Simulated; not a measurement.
**Bismuth, hcp: HSE06 at the PBE geometry**

How do the levels change when part of the exchange is made exact, and what does it cost? Spin polarisation is left out. The geometry was relaxed under PBE beforehand and is kept. Exact exchange is dear, so the k-mesh is coarse, and PBE is run on the same mesh for comparison.

Program: the unnamed code. Level of theory: DFT, plane waves (420 eV) with PBE-made PAW files, scalar-relativistic; functionals as named at each step. These are calculated values, not measurements.

## (1) The structure to begin with

The structure is hexagonal, space group P6_3/mmc (No. 194). Conventional cell: a = 3.542 Å, b = 3.542 Å, c = 5.823 Å, α = 90.00°, β = 90.00°, γ = 120.00°. Around Bi (site symmetry -6m2) lie 12 Bi at 3.54 to 3.56 Å.

As a file:

```cif
data_structure
_symmetry_space_group_name_H-M 'P6_3/mmc'
_symmetry_Int_Tables_number 194
_cell_length_a 3.5419
_cell_length_b 3.5419
_cell_length_c 5.8227
_cell_angle_alpha 90.000
_cell_angle_beta 90.000
_cell_angle_gamma 120.000
_cell_volume 63.26
loop_
_atom_site_label
_atom_site_type_symbol
_atom_site_symmetry_multiplicity
_atom_site_Wyckoff_symbol
_atom_site_fract_x
_atom_site_fract_y
_atom_site_fract_z
_atom_site_occupancy
Bi1 Bi 2 c 0.33333 0.66667 0.25000 1
```

## (2) PBE, coarse mesh

The run with PBE.

Input file input.yaml:

```yaml
crystal:
  lattice:
    - [3.5419158478, 0.0, 0.0]
    - [-1.7709579239, 3.0673891023, 0.0]
    - [0.0, 0.0, 5.8227226329]
  atoms:
    - { symbol: Bi, position: [0.3333333333, 0.6666666667, 0.25] }
    - { symbol: Bi, position: [0.6666666667, 0.3333333333, 0.75] }
hamiltonian:
  xc: pbe
  pseudopotentials:
    kind: paw
    paw:
      Bi: "pseudopotentials/Bi.paw"
basis:
  ecutwfc: 420
  fft_grid_basis: typed
kpoints:
  mp_grid: { grid: [5, 5, 3], shift: [0, 0, 0] }
magnetization:
  spin_polarized: false
scf:
  occupations: { method: fermi_dirac, width: 0.1 }
```

Command:

```bash
$ dft run input.yaml --threads 4 --pin off --max-ram 8192MiB --backend cpu --events-out ev --progress --plain --runs-dir out
```

The program printed:

```text
Warning: RAYON_NUM_THREADS=4 ignored (pool sized by the plan → 4); use --threads N
Engine: dft, aarch64-unknown-linux-gnu
Pseudopotentials: kind: paw
Pseudopotential: Bi, paw, valence charge 15, recommended cutoff 420 eV (normal), <dir>
Functional definition: PBE
  parameter kappa = 0.804
  parameter beta = 0.06672455060314922
  exchange = pbe_x(kappa = kappa, mu = beta*pi^2/3)
  correlation = pbe_c(beta = beta)
Crystal: 2 atoms, lattice volume = 63.261 Å³
Basis set: ecut = 420 eV, 1237 PW (Γ)
Bands: 19, of which v1, the nominal top of the filled ones, is band 15 counted from 1 (14 counted from 0)
Symmetry: 24 space group operations
Space group: P63/mmc (ITA 194), of the structure as read, at distance tolerance 4.0e-5 Å
k-points: 10 of 75
Non-local potential: Bi, projectors of the file, l = 0: 2, l = 1: 2, l = 2: 2, l = 3: 2
PAW form: soft (Blöchl's): semilocal exchange-correlation on the pseudo side does not see the compensation charge
PAW one-centre angular grid: Bi, 590 points (default); XC on 64 Gauss nodes
Initial density: superposition of atomic densities (neutral atoms: chi_scale 0, normalization atom), corrected by the library's trained network
Initial wavefunctions: pseudopotential atomic-orbital guess
Functional: x = pbe(κ = 0.804, μ = 0.2195149727645171), c = pbe(β = 0.06672455060314922)
SCF iter   1: F=—  HF=-24792.744763 eV  |F-HF|=—  |Δ(HF+E_count)|=         —  Δρ=1.76e-3  dr2=1.68e-3  ethr=1.77e-3  ⟨swp⟩=6.0  Hψ=905  notcnv=0
preconditioner: auto → Kerker (q_TF=auto, 2.409 Å⁻¹)  [metal: Δε(μ)=0.342 eV  Ē_g=20.317 eV  σ=0.100 eV  W_gap=0.49  n_scr=22 (ndim 8)  ℏωp=25.6 eV  f_vac=0.000  D(μ)=1.31/eV (n_scr^D=2)]
SCF iter   2: F=—  HF=-24792.743959 eV  |F-HF|=—  |Δ(HF+E_count)|=   8.04e-4  Δρ=1.07e-3  dr2=7.24e-4  ethr=5.61e-6  ⟨swp⟩=2.0  Hψ=395  notcnv=0
SCF iter   3: F=—  HF=-24792.744131 eV  |F-HF|=—  |Δ(HF+E_count)|=   1.72e-4  Δρ=3.55e-4  dr2=7.08e-5  ethr=2.41e-6  ⟨swp⟩=2.0  Hψ=233  notcnv=0
SCF iter   4: F=—  HF=-24792.744166 eV  |F-HF|=—  |Δ(HF+E_count)|=   3.51e-5  Δρ=1.14e-4  dr2=6.28e-6  ethr=2.36e-7  ⟨swp⟩=3.0  Hψ=344  notcnv=0
SCF iter   5: F=—  HF=-24792.744165 eV  |F-HF|=—  |Δ(HF+E_count)|=   9.92e-7  Δρ=2.61e-5  dr2=3.83e-7  ethr=2.09e-8  ⟨swp⟩=2.0  Hψ=335  notcnv=0
SCF iter   6: F=-24792.744165 eV  HF=-24792.744165 eV  |F-HF|=2.78e-8  |Δ(HF+E_count)|=   7.99e-8  Δρ=9.26e-6  dr2=4.22e-8  ethr=3.33e-10  ⟨swp⟩=2.6  Hψ=389  notcnv=0
SCF 1 converged in 6 iterations: F = -24792.744165 eV  dr2 = 4.22e-8
SCF converged after 6 iterations
Free energy (F): -24792.744165 eV
Harris-Foulkes:  -24792.744165 eV  (|F-HF|=2.78e-8)
Internal energy: -24792.699088 eV  (E = F + TS)
E sigma→0 (E₀):  -24792.721626 eV
Entropy (-TS):   -0.045077 eV (-22.539 meV/atom)
Fermi energy:    11.496101 eV
--- Per-component energies (eV) ---
  E_band       = -171.915197
  E_kinetic    = 603.300646
  E_local      = -2822.332146  (includes V_loc(G=0)·N_el)
  E_nonlocal   = 1120.047698
  E_hartree    = 893.735788
  E_xc         = -302.361164
  E_vxc        = -288.188671  (∫ρ·V_xc dr)
  E_paw        = -21326.253049  (= ΣΔE_a)
  E_vpaw       = -572.222360  (= ΣTr[D̂ρ^β])
  E_aug_tail   = -0.000855  (compensation charges beyond the density's cutoff)
  E_ewald      = -2958.836006
  E_smearing   = -0.045077  (= −TS)
  E_closure    = -0.000000  (closes the sum)
  Σ components = -24792.744165   (vs F -24792.744165, Δ=0.00e0)
```

Wall time 0.29 s (4 threads of Arm Neoverse V1, shared host); peak memory 0.28 GiB.

## (3) HSE06 on the coarse mesh

The run with HSE06.

Edit input.yaml of step 2 so:

```diff
@@ -9,3 +9,3 @@
 hamiltonian:
-  xc: pbe
+  xc: hse06
   pseudopotentials:
```

Command:

```bash
$ dft run input.yaml --threads 4 --pin off --max-ram 8192MiB --backend cpu --events-out ev --progress --plain --runs-dir out
```

The program printed:

```text
Warning: RAYON_NUM_THREADS=4 ignored (pool sized by the plan → 4); use --threads N
[... 3 set-up lines as earlier in the session ...]
Functional definition: HSE06
  parameter a = 0.25
  parameter omega = 0.11/bohr
  exchange = pbe_x - a*pbe_x_sr(omega) + a*exact_x_sr(omega)
  correlation = pbe_c
Crystal: 2 atoms, lattice volume = 63.261 Å³
Basis set: ecut = 420 eV, 1237 PW (Γ)
Bands: 19, of which v1, the nominal top of the filled ones, is band 15 counted from 1 (14 counted from 0)
[... 2 set-up lines as earlier in the session ...]
k-points: 10 of 75
[... 2 set-up lines as earlier in the session ...]
PAW frozen core: Bi, regenerated for the run's functional, and the local potential with it (the file was generated under x = pbe(κ = 0.804, μ = 0.2195149727645171), c = pbe(β = 0.06672455060314922))
[... 3 set-up lines as earlier in the session ...]
Functional: x = pbe(κ = 0.804, μ = 0.2195149727645171), c = pbe(β = 0.06672455060314922), warm-up for x = pbe(κ = 0.804, μ = 0.2195149727645171) + 0.25 (exact − pbe) at short range (hse, ω = 0.20786987370883472 Å⁻¹), c = pbe(β = 0.06672455060314922); HSE06 as pw.x's `hse` composes it (authors' and Libxc's form: `xc: wpbeh`)
SCF iter   1: F=—  HF=-24792.743299 eV  |F-HF|=—  |Δ(HF+E_count)|=         —  Δρ=1.72e-3  dr2=1.63e-3  ethr=1.77e-3  ⟨swp⟩=10.8  Hψ=808  notcnv=0
preconditioner: auto → Kerker (q_TF=auto, 2.409 Å⁻¹)  [metal: Δε(μ)=0.342 eV  Ē_g=20.329 eV  σ=0.100 eV  W_gap=0.49  n_scr=22 (ndim 8)  ℏωp=25.6 eV  f_vac=0.000  D(μ)=1.31/eV (n_scr^D=2)]
SCF iter   2: F=—  HF=-24792.744743 eV  |F-HF|=—  |Δ(HF+E_count)|=   1.44e-3  Δρ=1.12e-3  dr2=7.47e-4  ethr=5.44e-6  ⟨swp⟩=4.5  Hψ=562  notcnv=0  defer=4
iter 3 solved again at ethr=4.85e-8 eV; its pass at ethr=2.49e-6 eV (dr2=1.46e-5 eV) is discarded
SCF iter   3: F=—  HF=-24792.744905 eV  |F-HF|=—  |Δ(HF+E_count)|=   1.62e-4  Δρ=1.43e-4  dr2=1.22e-5  ethr=4.85e-8  ⟨swp⟩=4.0  Hψ=889  notcnv=0
eigensolver tolerance schedule: the retry pair's looser diagonalisation over-reported the residual by 0.20 of it (diagonalisation noise at 0.20 of the residual, at the tolerance the schedule requests for it); recorded, not acted on — ethr = c·dr2/N_el stays at c = 1.0e-1
SCF iter   4: F=—  HF=-24792.744906 eV  |F-HF|=—  |Δ(HF+E_count)|=   1.36e-6  Δρ=3.24e-5  dr2=9.10e-7  ethr=4.06e-8  ⟨swp⟩=3.0  Hψ=375  notcnv=0
SCF iter   5: F=—  HF=-24792.744906 eV  |F-HF|=—  |Δ(HF+E_count)|=   1.53e-7  Δρ=1.11e-5  dr2=9.02e-8  ethr=3.03e-9  ⟨swp⟩=4.0  Hψ=426  notcnv=0
SCF iter   6: F=—  HF=-24792.744906 eV  |F-HF|=—  |Δ(HF+E_count)|=   1.81e-8  Δρ=4.40e-6  dr2=1.17e-8  ethr=3.01e-10  ⟨swp⟩=3.2  Hψ=448  notcnv=0
SCF iter   7: F=—  HF=-24792.744906 eV  |F-HF|=—  |Δ(HF+E_count)|=  1.64e-10  Δρ=1.40e-6  dr2=8.68e-10  ethr=3.88e-11  ⟨swp⟩=3.8  Hψ=501  notcnv=0
SCF iter   8: F=-24792.744906 eV  HF=-24792.744906 eV  |F-HF|=3.64e-12  |Δ(HF+E_count)|=  3.09e-10  Δρ=4.49e-7  dr2=9.38e-11  ethr=2.89e-12  ⟨swp⟩=3.2  Hψ=392  notcnv=0
SCF 1 converged in 8 iterations: F = -24792.744906 eV  dr2 = 9.38e-11
Initial density: handed on by an earlier stage of this run
Initial wavefunctions: those handed on with the density
Functional: x = pbe(κ = 0.804, μ = 0.2195149727645171) + 0.25 (exact − pbe) at short range (hse, ω = 0.20786987370883472 Å⁻¹), c = pbe(β = 0.06672455060314922); HSE06 as pw.x's `hse` composes it (authors' and Libxc's form: `xc: wpbeh`)
Exchange kernel: α = 0.2500, screened, ω = 0.2079 Å⁻¹, Wigner–Seitz truncation, v(0) = 1040.0498 eV·Å³, q-mesh 5×5×3, nearest image of the exchange supercell L = 17.47 Å, pair-density grid 18×18×30, without the augmentation charges, whose exchange is taken in its separable form by FFT convolution over the k-point mesh (sized by the pseudopotential files, 24×24×40 at the most), smooth part of the exact exchange by density-matrix convolution
Frozen-core exchange: fock
iter 1 solved again at ethr=1.91e-5 eV; its pass at ethr=1.00e-1 eV (dr2=5.72e-3 eV) is discarded
SCF iter   1: F=—  HF=-24800.124320 eV  |F-HF|=—  |Δ(HF+E_count)|=         —  Δρ=4.48e-3  dr2=6.81e-3  ethr=1.91e-5  ⟨swp⟩=4.5  Hψ=1036  notcnv=0
preconditioner: auto → none  [insulator: Δε(μ)=0.444 eV  Ē_g=22.307 eV  σ=0.100 eV  W_gap=0.53  n_scr=22 (ndim 8)  ℏωp=25.6 eV  f_vac=0.000  D(μ)=1.12/eV (n_scr^D=2)]
SCF iter   2: F=—  HF=-24800.122799 eV  |F-HF|=—  |Δ(HF+E_count)|=   1.52e-3  Δρ=1.60e-3  dr2=1.15e-3  ethr=1.91e-5  ⟨swp⟩=2.9  Hψ=356  notcnv=0
SCF iter   3: F=—  HF=-24800.126953 eV  |F-HF|=—  |Δ(HF+E_count)|=   4.15e-3  Δρ=7.86e-4  dr2=2.06e-4  ethr=2.78e-6  ⟨swp⟩=4.0  Hψ=543  notcnv=0
SCF iter   4: F=—  HF=-24800.126926 eV  |F-HF|=—  |Δ(HF+E_count)|=   2.69e-5  Δρ=1.07e-4  dr2=8.52e-6  ethr=6.53e-7  ⟨swp⟩=2.6  Hψ=351  notcnv=0
SCF iter   5: F=-24800.126976 eV  HF=-24800.126976 eV  |F-HF|=1.20e-7  |Δ(HF+E_count)|=   4.95e-5  Δρ=5.03e-5  dr2=9.61e-7  ethr=1.19e-8  ⟨swp⟩=4.5  Hψ=644  notcnv=0
SCF 2 stopped early in 5 iterations: F = -24800.126976 eV  dr2 = 9.61e-7
hybrid outer 1: dexx = +4.459e-3 eV, tail = 1.77e-5 eV
Exchange kernel: α = 0.2500, screened, ω = 0.2079 Å⁻¹, Wigner–Seitz truncation, v(0) = 1040.0498 eV·Å³, q-mesh 5×5×3, nearest image of the exchange supercell L = 17.47 Å, pair-density grid 18×18×30, without the augmentation charges, whose exchange is taken in its separable form by FFT convolution over the k-point mesh (sized by the pseudopotential files, 24×24×40 at the most), smooth part of the exact exchange by density-matrix convolution
Frozen-core exchange: fock
SCF iter   1: F=—  HF=-24800.126783 eV  |F-HF|=—  |Δ(HF+E_count)|=         —  Δρ=1.03e-5  dr2=5.44e-8  ethr=2.95e-7  ⟨swp⟩=4.5  Hψ=433  notcnv=0
preconditioner: auto → none  [insulator: Δε(μ)=0.454 eV  Ē_g=22.287 eV  σ=0.100 eV  W_gap=0.54  n_scr=22 (ndim 8)  ℏωp=25.6 eV  f_vac=0.000  D(μ)=1.11/eV (n_scr^D=2)]
SCF iter   2: F=-24800.126784 eV  HF=-24800.126784 eV  |F-HF|=1.68e-8  |Δ(HF+E_count)|=   5.55e-7  Δρ=1.06e-5  dr2=4.97e-8  ethr=1.24e-10  ⟨swp⟩=5.2  Hψ=740  notcnv=0
SCF 3 converged in 2 iterations: F = -24800.126784 eV  dr2 = 4.97e-8
hybrid outer 2: dexx = +1.697e-7 eV, tail = 1.07e-7 eV, Δε = 1.96e-3 eV (about 2.17e-4 eV left of the loop's levels)
hybrid SCF converged: 2 outer / 7 inner (+8 warm-up), last move |dexx| = 1.70e-7 eV, tail = 1.07e-7 eV
Stability not checked: this state was not tested for a lower state beside it, because the functional holds exact exchange (a hybrid, or Hartree-Fock), whose exchange loop this test does not read (fock_operator; see scf.lower_state_search)
Free energy (F): -24800.126784 eV
Frozen-core exchange: fock
Harris-Foulkes:  -24800.126784 eV  (|F-HF|=1.68e-8)
Internal energy: -24800.089818 eV  (E = F + TS)
E sigma→0 (E₀):  -24800.108301 eV
Entropy (-TS):   -0.036966 eV (-18.483 meV/atom)
Fermi energy:    11.432316 eV
--- Per-component energies (eV) ---
  E_band       = -224.275413
  E_kinetic    = 600.305954
  E_local      = -2822.279923  (includes V_loc(G=0)·N_el)
  E_nonlocal   = 1123.193926
  E_hartree    = 894.549269
  E_xc         = -242.347993
  E_vxc        = -229.461188  (∫ρ·V_xc dr)
  E_exx        = -69.474607  (= α·E_x^exact, valence–valence)
  E_paw        = -21325.502488  (= ΣΔE_a)
  E_vpaw       = -546.186263  (= ΣTr[D̂ρ^β])
  E_aug_tail   = -0.000853  (compensation charges beyond the density's cutoff)
  E_ewald      = -2958.836006
  E_core_change = 0.302903  (= ΣΔE_core)
  E_smearing   = -0.036966  (= −TS)
  E_closure    = 0.000000  (closes the sum)
  Σ components = -24800.126784   (vs F -24800.126784, Δ=0.00e0)
--- Band table (eV; the first three rows and the last of 10) ---
  k-point 0: bands = ["-13.8051", "-13.8036", "-13.8036", "-13.7978", "-13.7947", "-13.7947", "-13.7548", "-13.7548", "-13.6691", "-13.6691", "-3.4640", "-0.3203", "5.5385", "15.2470", "15.2470", "16.8819", "16.8819", "16.8961", "18.9805"]
  k-point 1: bands = ["-13.8108", "-13.8108", "-13.8034", "-13.8034", "-13.8022", "-13.7986", "-13.7241", "-13.7241", "-13.6841", "-13.6841", "-2.9471", "-1.5204", "7.9510", "12.7761", "15.6301", "15.6301", "16.4545", "16.4545", "19.4145"]
  k-point 2: bands = ["-13.8364", "-13.8003", "-13.7759", "-13.7749", "-13.7696", "-13.7585", "-13.7496", "-13.7465", "-13.6943", "-13.6649", "-2.7914", "0.1725", "6.3271", "10.8261", "13.2495", "13.6467", "15.9948", "16.5410", "18.3571"]
  k-point 9: bands = ["-13.8200", "-13.8170", "-13.7860", "-13.7770", "-13.7746", "-13.7113", "-13.6988", "-13.6965", "-13.6723", "-13.6568", "0.3091", "0.7493", "6.4975", "7.2004", "9.2029", "10.6244", "12.7532", "13.9928", "18.2327"]
```

It took 5.8 s on 4 threads of Arm Neoverse V1, shared host; peak memory 0.89 GiB.

## (4) The functionals compared

```csv
functional,gap on the mesh,Fermi energy (eV),SCF cycles,exchange loops,CPU time
PBE,none (levels filled in part),11.496,6,-,0.74 s
HSE06,none (levels filled in part),11.432,15,2,16 s
```

## (5) Outcome

| quantity | value |
| --- | --- |
| PBE: gap | none (levels filled in part) |
| HSE06: gap | none (levels filled in part) |
| HSE06: SCF cycles, exchange loops | 15, 2 |
| HSE06: CPU time over that of PBE | 21 |
| HSE06: relative to A7 rhombohedral | +191 meV/atom |

Both PBE and HSE06 leave levels filled in part. HSE06 cost 21 times the CPU time of PBE. HSE06 needed 2 outer loops of the exchange operator. To compare with dense-mesh energies, the change of PBE from this mesh and smearing to its dense run (-50.1 meV/atom, from a run not shown) is added. Under HSE06 it lies 191 meV/atom above A7 rhombohedral (computed apart in the same way); on such meshes a few tens of meV are uncertain for metals. The total energies in the logs cannot be compared from one functional to another.
